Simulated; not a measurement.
# Sc2FeS4: the cost of one run

Method: DFT PBE+U (U_eff = 4 eV on Fe 3d), scalar-relativistic, plane waves, PAW.

## 1. The system as given

Symmetry: Fd-3m, No. 227, cubic system. The conventional cell has a = 10.525 Å, b = 10.525 Å, c = 10.525 Å, α = 90.00°, β = 90.00°, γ = 90.00°. Sc (site symmetry -3m) is surrounded by 6 S at 2.55 Å. Fe (site symmetry -43m) has 4 S at 2.42 Å as nearest neighbours. S (site symmetry 3m) has 1 Fe at 2.42 Å and 3 Sc at 2.55 Å as nearest neighbours.

Coordinates:

```cif
data_structure
_symmetry_space_group_name_H-M 'P 1'
_symmetry_Int_Tables_number 1
_cell_length_a 7.4423
_cell_length_b 7.4423
_cell_length_c 7.4423
_cell_angle_alpha 60.000
_cell_angle_beta 60.000
_cell_angle_gamma 60.000
_cell_volume 291.48
loop_
_atom_site_label
_atom_site_type_symbol
_atom_site_fract_x
_atom_site_fract_y
_atom_site_fract_z
_atom_site_occupancy
Sc1 Sc 0.62500 0.62500 0.62500 1
Sc2 Sc 0.12500 0.62500 0.62500 1
Sc3 Sc 0.62500 0.62500 0.12500 1
Sc4 Sc 0.62500 0.12500 0.62500 1
Fe1 Fe 0.00000 0.00000 0.00000 1
Fe2 Fe 0.25000 0.25000 0.25000 1
S1 S 0.38300 0.38300 0.38300 1
S2 S 0.39900 0.86700 0.86700 1
S3 S 0.38300 0.38300 0.85100 1
S4 S 0.86700 0.39900 0.86700 1
S5 S 0.85100 0.38300 0.38300 1
S6 S 0.86700 0.86700 0.86700 1
S7 S 0.38300 0.85100 0.38300 1
S8 S 0.86700 0.86700 0.39900 1
```

Starting moments: Fe 4.00 μB.

## 2. First run, at the start cell

The input, input.yaml:

```yaml
crystal:
  lattice:
    - [0.0, 5.2625, 5.2625]
    - [5.2625, 0.0, 5.2625]
    - [5.2625, 5.2625, 0.0]
  atoms:
    - { symbol: Sc, position: [0.625, 0.625, 0.625] }
    - { symbol: Sc, position: [0.125, 0.625, 0.625] }
    - { symbol: Sc, position: [0.625, 0.625, 0.125] }
    - { symbol: Sc, position: [0.625, 0.125, 0.625] }
    - { symbol: Fe, position: [0.0, 0.0, 0.0], spin: 4.0 }
    - { symbol: Fe, position: [0.25, 0.25, 0.25], spin: 4.0 }
    - { symbol: S, position: [0.383, 0.383, 0.383] }
    - { symbol: S, position: [0.399, 0.867, 0.867] }
    - { symbol: S, position: [0.383, 0.383, 0.851] }
    - { symbol: S, position: [0.867, 0.399, 0.867] }
    - { symbol: S, position: [0.851, 0.383, 0.383] }
    - { symbol: S, position: [0.867, 0.867, 0.867] }
    - { symbol: S, position: [0.383, 0.851, 0.383] }
    - { symbol: S, position: [0.867, 0.867, 0.399] }
basis:
  ecutwfc: 420
  ecutrho_ratio: 4
kpoints:
  mp_grid: { grid: [3, 3, 3] }
hamiltonian:
  xc: pbe
  hubbard: { sites: [{ species: Fe, l: d, u_eff: 4.0 }] }
scf:
  occupations: { method: gaussian, width: 0.05 }
output:
  forces: true
  stress: true
  eigenvalues: true
  populations: true
  hubbard: { sites: [{ species: Fe, l: d }] }
magnetization:
  spin_polarized: true
```

On the command line:

```
$ dft run input.yaml --threads 8 --pin off --max-ram 22528MiB --backend cpu --events-out ev --progress --plain --runs-dir out
```

What time and memory should one allow on 8 threads of Arm Neoverse V1, shared host?

About 3.8 min, with a peak of 2.5 GiB.
